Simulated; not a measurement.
# Cs4Ge: what a guessed cell relaxes into, part 3 of 3

Aim: relax a trial structure of Cs4Ge and see where it ends.

DFT PBE, scalar-relativistic, plane waves, PAW.

### Step 5. Final relaxation

The end of the coarse run is the new start.

File input.yaml:

```yaml
crystal:
  lattice:
    - [6.5426470293, 3.187e-07, 0.0]
    - [-3.2713237907, 5.666098376, 0.0]
    - [0.0, 0.0, 30.2738024539]
  atoms:
    - { symbol: Cs, position: [0.3333333333, 0.6666666667, 0.3463936403] }
    - { symbol: Cs, position: [0.3333333333, 0.6666666667, 0.2151479772] }
    - { symbol: Cs, position: [0.6666666667, 0.3333333333, 0.2151479772] }
    - { symbol: Cs, position: [0.6666666667, 0.3333333333, 0.3463936403] }
    - { symbol: Ge, position: [1.0, 1.0, 0.2807708088] }
  periodic: [true, true, false]
basis:
  ecutwfc: 420
kpoints:
  mp_grid: { grid: [6, 6, 1] }
hamiltonian:
  xc: pbe
scf:
  occupations: { method: gaussian, width: 0.1 }
output:
  forces: true
  stress: true
  eigenvalues: true
  write_density: true
  write_potential: true
  elf: true
  volumetric_format: npy
relax:
  adjacent_minimum: "off"
  f_tol: 0.01
  max_steps: 80
  cell: { stress_2d_tol: 0.02 }
```

Run with:

```
> dft run input.yaml --threads 1 --pin off --max-ram 2048MiB --backend cpu --events-out ev --progress --plain --runs-dir out
```

Standard output:

```text
Warning: crystal.periodic: the lattice vector that does not repeat stood 0.000° off the slab's normal, 30.274 Å along it as the deck builds it. The run solves the slab on a vector along the normal, 31.747 Å long, with every atom where it was (on the deck's vector they left 26.30 Å outside them, and the widest stretch free of ions among them is 1.99 Å). A fractional position that the run reports is one of the run's cell, which starts as this one, and not of the deck's: it goes into a deck with that cell's vectors. The slab on that cell runs as it stands in a deck that lists each atom with its symbol and moment, types crystal.periodic and leaves out crystal.checkpoint, crystal.saddle_side, crystal.structure_sha256, crystal.space_group, crystal.setting, crystal.reduce_to_primitive, crystal.supercell, crystal.defects and each atom's wyckoff. Where those keys changed the vectors of the plane, lay the indices of each lattice_plane and lattice_line anew on these rows. Along the normal they count this vector already. An outside_sphere can name other atoms there (type this run's as sites). In the order of the run's atom list the slab is: crystal.lattice: [[6.5426470293, 3.187e-7, 0.0], [-3.2713237907, 5.666098376, 0.0], [0.0, -0.0, 31.746610555241027]]; position: [0.3333333332999999, 0.6666666666999999, 0.33032353546789145]; position: [0.3333333332999999, 0.6666666666999999, 0.20516670114358704]; position: [0.6666666667000001, 0.3333333333, 0.20516670114358704]; position: [0.6666666667000001, 0.3333333333, 0.33032353546789145]; position: [1.0, 0.9999999999999999, 0.2677451183534196];
Warning: RAYON_NUM_THREADS=1 ignored (pool sized by the plan → 1); use --threads N
crystal.periodic: the lattice vector that does not repeat stood 0.000° off the slab's normal, 30.274 Å along it as the deck builds it. The run solves the slab on a vector along the normal, 31.747 Å long, with every atom where it was (on the deck's vector they left 26.30 Å outside them, and the widest stretch free of ions among them is 1.99 Å). A fractional position that the run reports is one of the run's cell, which starts as this one, and not of the deck's: it goes into a deck with that cell's vectors. The slab on that cell runs as it stands in a deck that lists each atom with its symbol and moment, types crystal.periodic and leaves out crystal.checkpoint, crystal.saddle_side, crystal.structure_sha256, crystal.space_group, crystal.setting, crystal.reduce_to_primitive, crystal.supercell, crystal.defects and each atom's wyckoff. Where those keys changed the vectors of the plane, lay the indices of each lattice_plane and lattice_line anew on these rows. Along the normal they count this vector already. An outside_sphere can name other atoms there (type this run's as sites). In the order of the run's atom list the slab is: crystal.lattice: [[6.5426470293, 3.187e-7, 0.0], [-3.2713237907, 5.666098376, 0.0], [0.0, -0.0, 31.746610555241027]]; position: [0.3333333332999999, 0.6666666666999999, 0.33032353546789145]; position: [0.3333333332999999, 0.6666666666999999, 0.20516670114358704]; position: [0.6666666667000001, 0.3333333333, 0.20516670114358704]; position: [0.6666666667000001, 0.3333333333, 0.33032353546789145]; position: [1.0, 0.9999999999999999, 0.2677451183534196];
[... 9 set-up lines as earlier in the session ...]
Crystal: 5 atoms, lattice volume = 1176.888 Å³
Basis set: ecut = 420 eV, 22859 PW (Γ), exchange–correlation on 90×90×432 points (8 copies of the dense FFT grid, shifted against one another)
Bands: 30, of which v1, the nominal top of the filled ones, is band 25 counted from 1 (24 counted from 0)
[... 1 set-up line as earlier in the session ...]
Space group: P6/mmm (ITA 191), of the structure as read, at distance tolerance 1.1e-4 Å
k-points: 7 of 36
[... 8 set-up lines as earlier in the session ...]
SCF iter   1: F=—  HF=-26976.513105 eV  |F-HF|=—  |Δ(HF+E_count)|=         —  Δρ=2.06e-3  dr2=5.63e-1  ethr=1.77e-3  ⟨swp⟩=18.6  Hψ=1669  notcnv=0
preconditioner: auto → LDOS  [insulator: Δε(μ)=0.443 eV  Ē_g=1.601 eV  σ=0.100 eV  W_gap=0.87  n_scr=82 (ndim 8)  ℏωp=2.7 eV  f_vac=0.688  D(μ)=1.62/eV (n_scr^D=4)  ε∞_Penn≈3.7  β→1.0]
SCF iter   2: F=—  HF=-26976.715219 eV  |F-HF|=—  |Δ(HF+E_count)|=   2.02e-1  Δρ=3.87e-3  dr2=2.89e0  ethr=1.13e-3  ⟨swp⟩=4.7  Hψ=494  notcnv=0  defer=5  recentre
SCF iter   3: F=—  HF=-26976.447282 eV  |F-HF|=—  |Δ(HF+E_count)|=   2.68e-1  Δρ=5.02e-4  dr2=3.40e-2  ethr=1.13e-3  ⟨swp⟩=4.3  Hψ=482  notcnv=0  defer=4
SCF iter   4: F=—  HF=-26976.443670 eV  |F-HF|=—  |Δ(HF+E_count)|=   3.61e-3  Δρ=1.46e-4  dr2=1.07e-3  ethr=6.80e-5  ⟨swp⟩=2.7  Hψ=330  notcnv=0  defer=2
SCF iter   5: F=—  HF=-26976.443706 eV  |F-HF|=—  |Δ(HF+E_count)|=   3.53e-5  Δρ=4.86e-5  dr2=1.01e-4  ethr=2.13e-6  ⟨swp⟩=2.9  Hψ=334  notcnv=0  defer=2
SCF iter   6: F=—  HF=-26976.443737 eV  |F-HF|=—  |Δ(HF+E_count)|=   3.11e-5  Δρ=1.89e-5  dr2=7.49e-5  ethr=2.03e-7  ⟨swp⟩=3.3  Hψ=356  notcnv=0  defer=2
SCF iter   7: F=—  HF=-26976.443722 eV  |F-HF|=—  |Δ(HF+E_count)|=   1.46e-5  Δρ=4.88e-6  dr2=7.16e-6  ethr=1.50e-7  ⟨swp⟩=1.3  Hψ=211  notcnv=0  defer=2
SCF iter   8: F=—  HF=-26976.443722 eV  |F-HF|=—  |Δ(HF+E_count)|=   9.15e-8  Δρ=4.93e-6  dr2=1.52e-6  ethr=1.43e-8  ⟨swp⟩=2.7  Hψ=337  notcnv=0  defer=2
SCF iter   9: F=—  HF=-26976.443722 eV  |F-HF|=—  |Δ(HF+E_count)|=   1.78e-7  Δρ=2.15e-6  dr2=3.82e-7  ethr=3.04e-9  ⟨swp⟩=2.4  Hψ=313  notcnv=0  defer=2
iter 10 did not close the SCF: its close was put off until two iterations running show no level that it waits for move by more than its bar (scf_convergence_deferred on its scf_iter line)
SCF iter  10: F=-26976.443722 eV  HF=-26976.443722 eV  |F-HF|=6.49e-9  |Δ(HF+E_count)|=   3.85e-8  Δρ=4.79e-7  dr2=1.07e-8  ethr=2.00e-10  ⟨swp⟩=29.4  Hψ=2107  notcnv=0
iter 11 did not close the SCF: its close was put off until two iterations running show no level that it waits for move by more than its bar (scf_convergence_deferred on its scf_iter line)
SCF iter  11: F=-26976.443722 eV  HF=-26976.443722 eV  |F-HF|=1.46e-11  |Δ(HF+E_count)|=  6.55e-10  Δρ=1.13e-7  dr2=3.62e-10  ethr=2.14e-11  ⟨swp⟩=10.6  Hψ=1355  notcnv=0
SCF iter  12: F=-26976.443722 eV  HF=-26976.443722 eV  |F-HF|=1.13e-10  |Δ(HF+E_count)|=  1.64e-10  Δρ=3.31e-8  dr2=4.30e-11  ethr=1.00e-12  ⟨swp⟩=8.7  Hψ=1240  notcnv=0
SCF 1 converged in 12 iterations: F = -26976.443722 eV  dr2 = 4.30e-11
relax step   1: F+E_penalty+E_count = -26976.44372181 eV  Δ(F+E_penalty+E_count) = +0.000e0 eV  max|allowed force component| = 3.199e-2 eV/Å  Δτ_max = 0.0000 Å  P = -0.026 N/m  Ω = 1176.888 Å³  fix = [c, alpha, beta]  reactions: c -0.000 N/m  (12 SCF iters, dr2 threshold 1.00e-7 eV, accepted)
Crystal: 5 atoms, lattice volume = 1176.969 Å³
[... 2 set-up lines as earlier in the session ...]
iter 1 solved again at ethr=6.37e-7 eV; its pass at ethr=3.10e-3 eV (dr2=3.19e-4 eV) is discarded
SCF iter   1: F=—  HF=-26976.444769 eV  |F-HF|=—  |Δ(HF+E_count)|=         —  Δρ=7.21e-5  dr2=3.68e-4  ethr=6.37e-7  ⟨swp⟩=3.9  Hψ=1135  notcnv=0
preconditioner: auto → LDOS  [insulator: Δε(μ)=0.239 eV  Ē_g=1.415 eV  σ=0.100 eV  W_gap=0.73  n_scr=82 (ndim 8)  ℏωp=2.7 eV  f_vac=0.699  D(μ)=1.39/eV (n_scr^D=4)  ε∞_Penn≈4.5  β→1.0]
SCF iter   2: F=—  HF=-26976.445005 eV  |F-HF|=—  |Δ(HF+E_count)|=   2.36e-4  Δρ=1.19e-4  dr2=2.26e-3  ethr=6.37e-7  ⟨swp⟩=3.1  Hψ=363  notcnv=0  recentre
SCF iter   3: F=—  HF=-26976.444724 eV  |F-HF|=—  |Δ(HF+E_count)|=   2.80e-4  Δρ=2.42e-5  dr2=3.30e-5  ethr=6.37e-7  ⟨swp⟩=3.1  Hψ=338  notcnv=0
SCF iter   4: F=—  HF=-26976.444710 eV  |F-HF|=—  |Δ(HF+E_count)|=   1.44e-5  Δρ=4.27e-6  dr2=9.13e-7  ethr=6.59e-8  ⟨swp⟩=2.1  Hψ=306  notcnv=0
SCF iter   5: F=-26976.444710 eV  HF=-26976.444710 eV  |F-HF|=2.90e-9  |Δ(HF+E_count)|=   4.72e-9  Δρ=1.42e-6  dr2=5.96e-8  ethr=1.28e-10  ⟨swp⟩=15.4  Hψ=2038  notcnv=0
SCF 2 converged in 5 iterations: F = -26976.444710 eV  dr2 = 5.96e-8
relax step   2: F+E_penalty+E_count = -26976.44471000 eV  Δ(F+E_penalty+E_count) = -9.882e-4 eV  max|allowed force component| = 1.408e-2 eV/Å  Δτ_max = 0.0108 Å  P = -0.034 N/m  Ω = 1176.969 Å³  energy of the carried Pulay correction = -2.729e-7 eV  fix = [c, alpha, beta]  reactions: c -0.000 N/m  (5 SCF iters, dr2 threshold 6.40e-8 eV, accepted)
Crystal: 5 atoms, lattice volume = 1175.666 Å³
Basis set: ecut = 420 eV, 22835 PW (Γ), exchange–correlation on 90×90×432 points (8 copies of the dense FFT grid, shifted against one another)
iter 1 solved again at ethr=8.24e-7 eV; its pass at ethr=3.10e-3 eV (dr2=4.12e-4 eV) is discarded
SCF iter   1: F=—  HF=-26976.445136 eV  |F-HF|=—  |Δ(HF+E_count)|=         —  Δρ=7.28e-5  dr2=4.86e-4  ethr=8.24e-7  ⟨swp⟩=3.4  Hψ=1260  notcnv=0
preconditioner: auto → LDOS  [insulator: Δε(μ)=0.244 eV  Ē_g=1.418 eV  σ=0.100 eV  W_gap=0.73  n_scr=82 (ndim 8)  ℏωp=2.7 eV  f_vac=0.700  D(μ)=1.40/eV (n_scr^D=4)  ε∞_Penn≈4.5  β→1.0]
SCF iter   2: F=—  HF=-26976.445438 eV  |F-HF|=—  |Δ(HF+E_count)|=   3.03e-4  Δρ=1.38e-4  dr2=3.03e-3  ethr=8.24e-7  ⟨swp⟩=3.3  Hψ=343  notcnv=0  recentre
SCF iter   3: F=—  HF=-26976.445060 eV  |F-HF|=—  |Δ(HF+E_count)|=   3.78e-4  Δρ=2.29e-5  dr2=3.71e-5  ethr=8.24e-7  ⟨swp⟩=3.1  Hψ=341  notcnv=0
SCF iter   4: F=—  HF=-26976.445037 eV  |F-HF|=—  |Δ(HF+E_count)|=   2.36e-5  Δρ=5.48e-6  dr2=1.04e-6  ethr=7.43e-8  ⟨swp⟩=2.4  Hψ=327  notcnv=0
SCF iter   5: F=—  HF=-26976.445042 eV  |F-HF|=—  |Δ(HF+E_count)|=   5.39e-6  Δρ=1.93e-6  dr2=1.40e-7  ethr=2.07e-9  ⟨swp⟩=3.1  Hψ=327  notcnv=0
SCF iter   6: F=—  HF=-26976.445042 eV  |F-HF|=—  |Δ(HF+E_count)|=   2.87e-8  Δρ=8.39e-7  dr2=3.24e-8  ethr=2.79e-10  ⟨swp⟩=2.1  Hψ=361  notcnv=0
SCF iter   7: F=—  HF=-26976.445042 eV  |F-HF|=—  |Δ(HF+E_count)|=   1.17e-9  Δρ=4.60e-7  dr2=1.37e-8  ethr=2.48e-11  ⟨swp⟩=15.0  Hψ=1595  notcnv=0
SCF iter   8: F=-26976.445042 eV  HF=-26976.445042 eV  |F-HF|=1.19e-9  |Δ(HF+E_count)|=   1.96e-9  Δρ=1.80e-7  dr2=1.67e-9  ethr=2.48e-11  ⟨swp⟩=10.4  Hψ=1232  notcnv=0
SCF 3 converged in 8 iterations: F = -26976.445042 eV  dr2 = 1.67e-9
relax step   3: F+E_penalty+E_count = -26976.44504203 eV  Δ(F+E_penalty+E_count) = -3.320e-4 eV  max|allowed force component| = 1.676e-4 eV/Å  Δτ_max = 0.0087 Å  P = -0.032 N/m  Ω = 1175.666 Å³  energy of the carried Pulay correction = +4.105e-6 eV  fix = [c, alpha, beta]  reactions: c -0.000 N/m  (8 SCF iters, dr2 threshold 1.24e-8 eV, accepted)
[... 10 lines left out ...]
relax step   4: F+E_penalty+E_count = -26976.44513118 eV  Δ(F+E_penalty+E_count) = -8.915e-5 eV  max|allowed force component| = 2.940e-4 eV/Å  Δτ_max = 0.0000 Å  P = -0.022 N/m  Ω = 1174.101 Å³  energy of the carried Pulay correction = +9.370e-6 eV  fix = [c, alpha, beta]  reactions: c -0.000 N/m  (6 SCF iters, dr2 threshold 1.32e-9 eV, accepted)
[... 12 lines left out ...]
relax step   5: F+E_penalty+E_count = -26976.44521891 eV  Δ(F+E_penalty+E_count) = -8.773e-5 eV  max|allowed force component| = 1.740e-4 eV/Å  Δτ_max = 0.0006 Å  P = -0.004 N/m  Ω = 1171.181 Å³  energy of the carried Pulay correction = +1.921e-5 eV  fix = [c, alpha, beta]  reactions: c -0.000 N/m  (7 SCF iters, dr2 threshold 6.43e-10 eV, accepted)
[... 1 set-up line as earlier in the session ...]
iter 1 solved again at ethr=2.84e-7 eV; its pass at ethr=3.10e-3 eV (dr2=1.42e-4 eV) is discarded
SCF iter   1: F=—  HF=-26976.445207 eV  |F-HF|=—  |Δ(HF+E_count)|=         —  Δρ=1.05e-6  dr2=3.17e-8  ethr=2.84e-7  ⟨swp⟩=9.4  Hψ=2424  notcnv=0
eigensolver tolerance schedule: the retry pair's looser diagonalisation over-reported the residual by 4486.41 of it (diagonalisation noise at 0.70 of the residual, at the tolerance the schedule requests for it); recorded, not acted on — ethr = c·dr2/N_el stays at c = 1.0e-1
preconditioner: auto → LDOS  [insulator: Δε(μ)=0.239 eV  Ē_g=1.415 eV  σ=0.100 eV  W_gap=0.73  n_scr=82 (ndim 8)  ℏωp=2.7 eV  f_vac=0.700  D(μ)=1.39/eV (n_scr^D=4)  ε∞_Penn≈4.5  β→1.0]
SCF iter   2: F=—  HF=-26976.445198 eV  |F-HF|=—  |Δ(HF+E_count)|=   8.32e-6  Δρ=1.50e-6  dr2=1.49e-7  ethr=6.33e-11  ⟨swp⟩=5.9  Hψ=685  notcnv=0
SCF iter   3: F=—  HF=-26976.445198 eV  |F-HF|=—  |Δ(HF+E_count)|=   1.74e-8  Δρ=5.00e-7  dr2=1.83e-8  ethr=6.33e-11  ⟨swp⟩=3.3  Hψ=377  notcnv=0
SCF iter   4: F=—  HF=-26976.445198 eV  |F-HF|=—  |Δ(HF+E_count)|=   2.39e-9  Δρ=4.04e-7  dr2=7.31e-9  ethr=3.67e-11  ⟨swp⟩=2.3  Hψ=317  notcnv=0
SCF iter   5: F=—  HF=-26976.445198 eV  |F-HF|=—  |Δ(HF+E_count)|=  7.13e-10  Δρ=1.74e-7  dr2=5.50e-10  ethr=1.46e-11  ⟨swp⟩=3.7  Hψ=411  notcnv=0
SCF iter   6: F=—  HF=-26976.445198 eV  |F-HF|=—  |Δ(HF+E_count)|=  2.18e-10  Δρ=2.44e-8  dr2=1.49e-11  ethr=1.10e-12  ⟨swp⟩=2.3  Hψ=360  notcnv=0
SCF iter   7: F=—  HF=-26976.445198 eV  |F-HF|=—  |Δ(HF+E_count)|=  2.55e-11  Δρ=1.74e-8  dr2=8.19e-12  ethr=1.00e-12  ⟨swp⟩=12.1  Hψ=1278  notcnv=0
SCF iter   8: F=-26976.445198 eV  HF=-26976.445198 eV  |F-HF|=5.46e-11  |Δ(HF+E_count)|=  3.27e-11  Δρ=5.57e-9  dr2=1.20e-12  ethr=1.00e-12  ⟨swp⟩=7.6  Hψ=1009  notcnv=0
SCF 6 converged in 8 iterations: F = -26976.445198 eV  dr2 = 1.20e-12
relax step   6: F+E_penalty+E_count = -26976.44519821 eV  Δ(F+E_penalty+E_count) = +2.069e-5 eV  max|allowed force component| = 1.755e-4 eV/Å  Δτ_max = 0.0000 Å  P = -0.004 N/m  Ω = 1171.181 Å³  fix = [c, alpha, beta]  reactions: c -0.000 N/m  stress off target by 4.42e-3 N/m on what of the cell is left free  SCF on the basis re-selected at this cell (its energy is not comparable with the rows above)  (8 SCF iters)
basis re-selected at this cell: Δ(F+E_penalty+E_count) = +2.069e-5 eV, ΔP = +0.000 N/m vs the last step (what re-selecting the basis moved, of the pressure what is left beyond the Pulay correction that the steps carried, after the strain that the cell walked since its last selection, with what the two solves' SCF thresholds leave and, on support functions, any second-order correction that the steps lacked; it is no measure of the basis error at this ecutwfc). This SCF's stress stands 4.42e-3 N/m from its target on what of the cell is left free (relax.cell.stress_2d_tol is 2.00e-2 N/m) and its largest allowed force component is 1.75e-4 eV/Å (relax.f_tol is 1.00e-2 eV/Å): within both
SCF converged after 8 iterations
Free energy (F): -26976.445198 eV
Harris-Foulkes:  -26976.445198 eV  (|F-HF|=5.46e-11)
Internal energy: -26976.438265 eV  (E = F + TS)
E sigma→0 (E₀):  -26976.441732 eV
Entropy (-TS):   -0.006933 eV (-1.387 meV/atom)
Fermi energy:    -1.876500 eV
--- Per-component energies (eV) ---
  E_band       = -789.319762
  E_kinetic    = 676.337224
  E_local      = -40242.831124  (includes V_loc(G=0)·N_el)
  E_nonlocal   = 536.476867
  E_hartree    = 19599.046065
  E_xc         = -769.295812
  E_vxc        = -565.786299  (∫ρ·V_xc dr)
  E_paw        = -22284.428014  (= ΣΔE_a)
  E_vpaw       = -391.608935  (= ΣTr[D̂ρ^β])
  E_aug_tail   = 0.000303  (compensation charges beyond the density's cutoff)
  E_ewald      = 15508.256224
  E_smearing   = -0.006933  (= −TS)
  E_closure    = 0.000000  (closes the sum)
  Σ components = -26976.445198   (vs F -26976.445198, Δ=0.00e0)
--- Forces (eV/Å), atoms counted from 1 ---
  atom   1  Cs     0.00000000     0.00000000    -0.00017549
  atom   2  Cs     0.00000000     0.00000000     0.00017549
  atom   3  Cs    -0.00000000    -0.00000000     0.00017549
  atom   4  Cs    -0.00000000    -0.00000000    -0.00017549
  atom   5  Ge    -0.00000000    -0.00000000     0.00000000
  max |Σ_I F_I| component: 2.31e-18 eV/Å
--- 2D stress c σ (N/m, compression-positive) ---
       -0.004421      -0.000000       0.000000
       -0.000000      -0.004421       0.000000
        0.000000       0.000000       0.000000
  P = ½ c Tr σ = -0.0044 N/m
--- Band table (eV; the first three rows and the last of 7) ---
  k-point 0: bands = ["-25.7909", "-25.7367", "-25.5345", "-25.4841", "-25.4269", "-25.4185", "-25.4185", "-25.3880", "-25.3880", "-13.0072", "-13.0072", "-12.9583", "-12.9244", "-12.9244", "-12.5885", "-12.3853", "-12.0885", "-12.0356", "-12.0356", "-11.9689", "-11.9689", "-8.4390", "-2.7317", "-2.2419", "-1.9196", "-1.9196", "-1.3140 (-1.3151°)", "-0.6139", "-0.6139", "-0.5885"]
  k-point 1: bands = ["-25.7763", "-25.7224", "-25.5503", "-25.4996", "-25.4269", "-25.4185", "-25.4185", "-25.3880", "-25.3879", "-13.0327", "-12.9661", "-12.9481", "-12.9363", "-12.8822", "-12.6107", "-12.3685", "-12.1065", "-12.0873", "-12.0161", "-12.0013", "-11.9373", "-8.4179", "-2.5516", "-2.4796", "-1.9884", "-1.6807", "-1.2404 (-1.2412°)", "-0.6170 (-0.6174°)", "-0.5510", "-0.3157"]
  k-point 2: bands = ["-25.7384", "-25.6851", "-25.5906", "-25.5392", "-25.4269", "-25.4185", "-25.4183", "-25.3880", "-25.3878", "-13.0794", "-12.9915", "-12.8821", "-12.8701", "-12.7823", "-12.6676", "-12.3254", "-12.1981", "-12.1527", "-12.1243", "-11.9370", "-11.8777", "-8.3906", "-2.5598", "-2.1819", "-2.1071", "-1.3399 (-1.3401°)", "-1.1319 (-1.1322°)", "-0.8464 (-0.8464°)", "-0.4395", "-0.3716"]
  k-point 6: bands = ["-25.6654", "-25.6654", "-25.6131", "-25.6131", "-25.4269", "-25.4184", "-25.4184", "-25.3879", "-25.3879", "-13.1635", "-13.0613", "-12.7743", "-12.7743", "-12.5346", "-12.5346", "-12.4598", "-12.4598", "-12.2376", "-12.2376", "-11.8470", "-11.7928", "-8.3933", "-2.1984", "-2.1984", "-2.1295", "-1.4108", "-0.7754", "-0.7754", "-0.5507", "-0.5259"]
  ° read free of the cell's end (the report's vacuum.weakly_bound_levels)
--- Relaxed structure (5 steps of the walk, 5 accepted, 1 SCFs on fresh bases) ---
  F+E_penalty+E_count = -26976.44519821 eV   max|allowed force component| = 1.755e-4 eV/Å   (the final SCF, on the basis selected at the relaxed cell)
  cell:  # Å, volume = 1171.1812 Å³
    - [6.526766184451076, 3.179539004231788e-7, 0.0]
    - [-3.2633833675816932, 5.652345161318913, 0.0]
    - [0.0, 0.0, 31.746610555241027]
  atoms:
    - { symbol: Cs, position: [0.3333333333333333, 0.6666666666666665, 0.3296919351247617] }
    - { symbol: Cs, position: [0.3333333333333333, 0.6666666666666665, 0.20579830150578893] }
    - { symbol: Cs, position: [0.6666666666666666, 0.3333333333333333, 0.20579830150578893] }
    - { symbol: Cs, position: [0.6666666666666666, 0.3333333333333333, 0.3296919351247617] }
    - { symbol: Ge, position: [1.0, 1.0, 0.2677451183152753] }
```

Wall time 3 min (1 thread of Arm Neoverse V1, shared host); peak memory 1 GiB.

Relaxation path:

```
step  energy from step 1 (eV/cell)  largest force component (eV/Å)  area (Å²)
   1                        0.0000                          0.0320     37.071
   2                       -0.0010                          0.0141     37.074
   3                       -0.0013                          0.0002     37.033
   4                       -0.0014                          0.0003     36.984
   5                       -0.0015                          0.0002     36.892
   6                       -0.0015                          0.0002     36.892
```

Step 1 is the start. The plane-wave basis is chosen anew at step 6, where the geometry repeats and the energy can jump. The program itself set the box along c to 31.7 Å, to cut off the images.

```csv
,before,after
a (Å),6.543,6.527
b (Å),6.543,6.527
γ (°),120.0,120.0
area (Å²/atom),7.41,7.38
thickness between outermost nuclei (Å),3.97,3.93
shortest distance (Å),3.777,3.768
layer group,p6/mmm (No. 80),p6/mmm (No. 80)
```

Density in a lattice plane of the grid's cell (edges 6.53 and 31.75 Å, at 0.333 of the third edge), which holds Cs.

Ten even steps from '0' (0.00 e/Å³) to '9' (1.07 e/Å³):
```
000000
000000
000000
000000
000000
000000
000000
000000
000000
000000
000000
000000
000392
000171
000010
000515
000000
000000
000000
000000
```
Columns run along the first of these edges and rows up along the second, over one cell in 6 and 20 even steps from the bottom left corner. Atoms in the plane (fractional): Cs at (0.67, 0.21), Cs at (0.67, 0.33).

ELF in the same plane.

Ten even steps from '0' (0.00) to '9' (0.88):
```
000000
000000
000000
000000
000000
000000
000000
000000
000000
000000
010000
010000
000888
111595
444161
000909
000030
111000
000000
000000
```
Columns run along the first of these edges and rows up along the second, over one cell in 6 and 20 even steps from the bottom left corner. Atoms in the plane (fractional): Cs at (0.67, 0.21), Cs at (0.67, 0.33).

Both are smooth fields of the valence electrons: close to the nuclei they are not physical.

The highest ELF values outside the cores: 0.69 between the atoms, 3.3 Å from Ge; 0.69 beside Ge, off the lines to its neighbours, 1.4 Å from Ge.

### Step 6. Results

What follows sums up all 3 parts. Changes of volume or cell count from the first structure of part 1.

| quantity | value |
| --- | --- |
| symmetry at the end (tolerance 0.05 Å) | layer group p6/mmm (No. 80) |
| relaxed cell | a = 6.527 Å, b = 6.527 Å, γ = 120.0° |
| area | 7.38 Å²/atom |
| thickness between outermost nuclei | 3.93 Å |
| energy over the elements | +0.32 eV/atom |
| gap on the mesh | none (metal) |

The layer group p6/mmm (No. 80) is kept, and the area per atom grows by 21.3 % from the first guess. The formation energy is positive, so the separate elements lie lower. No finished test with a distortion of lower symmetry is shown, so the end may be a saddle point. Where forces pass 15 eV/Å atoms stand far too close, the PAW spheres overlap strongly and those numbers are rough.

Counted by bands, a gap of 0.02 eV stays open on the mesh in one run that reads as metallic: the smearing reaches across it.
